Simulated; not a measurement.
# K7C4O12: the cost of one run

Method: DFT PBE, plane waves, PAW, scalar-relativistic, no spin polarisation.

## 1. The structure to begin with

The cell holds 23 atoms (C4K7O12): a = 5.857 Å, b = 10.145 Å, c = 6.952 Å, α = 90.00°, β = 90.00°, γ = 90.00°.

Coordinates:

```xyz
23
Lattice="-2.9285 -5.0723 0.0000 8.7855 -5.0723 0.0000 0.0000 0.0000 6.9522" Properties=species:S:1:pos:R:3 pbc="T T T"
K     5.8570   -3.3815    5.2141
K     2.9285   -5.0723    3.4761
K     2.9285   -5.0723    0.0000
C     2.9285   -1.6908    5.2141
C     5.8570   -3.3815    1.7380
O     1.1441   -6.1025    5.2141
O     4.7128   -4.0421    1.7380
O     2.9285   -7.1327    1.7380
O     1.7843   -1.0302    5.2141
O     2.9285   -3.0119    5.2141
O     7.0011   -4.0421    1.7380
K     0.0000   -3.3815    5.2141
K     5.8570   -6.7630    1.7380
K     0.0000    0.0000    3.4761
K     0.0000    0.0000    0.0000
C     5.8570   -6.7630    5.2141
C     0.0000   -3.3815    1.7380
O     7.0011   -6.1025    5.2141
O    -1.1441   -4.0421    1.7380
O     0.0000   -2.0604    1.7380
O     4.7128   -6.1025    5.2141
O     5.8570   -8.0842    5.2141
O     1.1441   -4.0421    1.7380
```

## 2. Run 1

200 steps of 1.5 fs under a Nosé-Hoover thermostat at 500 K.

File input.yaml:

```yaml
accuracy: low
crystal:
  lattice:
    - [-2.928485, -5.072285, 0.0]
    - [8.785456, -5.072285, 0.0]
    - [0.0, 0.0, 6.952179]
  atoms:
    - { symbol: K, position: [0.0, 0.6666667, 0.75] }
    - { symbol: K, position: [0.5, 0.5, 0.5] }
    - { symbol: K, position: [0.5, 0.5, 0.0] }
    - { symbol: C, position: [0.0, 0.3333333, 0.75] }
    - { symbol: C, position: [0.0, 0.6666667, 0.25] }
    - { symbol: O, position: [0.804654, 0.3984487, 0.75] }
    - { symbol: O, position: [0.195346, 0.6015513, 0.25] }
    - { symbol: O, position: [0.804654, 0.6015513, 0.25] }
    - { symbol: O, position: [0.0, 0.2031027, 0.75] }
    - { symbol: O, position: [0.195346, 0.3984487, 0.75] }
    - { symbol: O, position: [0.0, 0.7968973, 0.25] }
    - { symbol: K, position: [0.5, 0.1666667, 0.75] }
    - { symbol: K, position: [0.5, 0.8333333, 0.25] }
    - { symbol: K, position: [0.0, 0.0, 0.5] }
    - { symbol: K, position: [0.0, 0.0, 0.0] }
    - { symbol: C, position: [0.5, 0.8333333, 0.75] }
    - { symbol: C, position: [0.5, 0.1666667, 0.25] }
    - { symbol: O, position: [0.304654, 0.8984487, 0.75] }
    - { symbol: O, position: [0.695346, 0.1015513, 0.25] }
    - { symbol: O, position: [0.304654, 0.1015513, 0.25] }
    - { symbol: O, position: [0.5, 0.7031027, 0.75] }
    - { symbol: O, position: [0.695346, 0.8984487, 0.75] }
    - { symbol: O, position: [0.5, 0.2968973, 0.25] }
total_charge: -1
basis:
  ecutwfc: 420.0
kpoints:
  mp_grid: { grid: [2, 1, 2] }
hamiltonian:
  xc: pbe
scf:
  occupations: { method: fermi_dirac, width: 0.05 }
  lower_state_search: "off"
  convergence: { dr2_threshold: 0.001 }
  max_iter: 91
md:
  timestep: 1.5
  n_steps: 200
  ensemble: nvt_nose_hoover
  temperature: 500.0
  initial_velocities: maxwell_boltzmann
  seed: 341063
  nose_hoover: { tau: 50.0, chain_length: 5 }
```

Run with:

```
dft run input.yaml --threads 1 --pin off --max-ram 3072MiB --backend cpu --events-out ev --progress --plain --runs-dir out
```

**Question.** How long does this run take on 1 thread of INTEL XEON PLATINUM 8581C at 2.10GHz (Emerald Rapids), shared host, and how much memory does it need?

About 9.4 min, with a peak of 0.77 GiB.
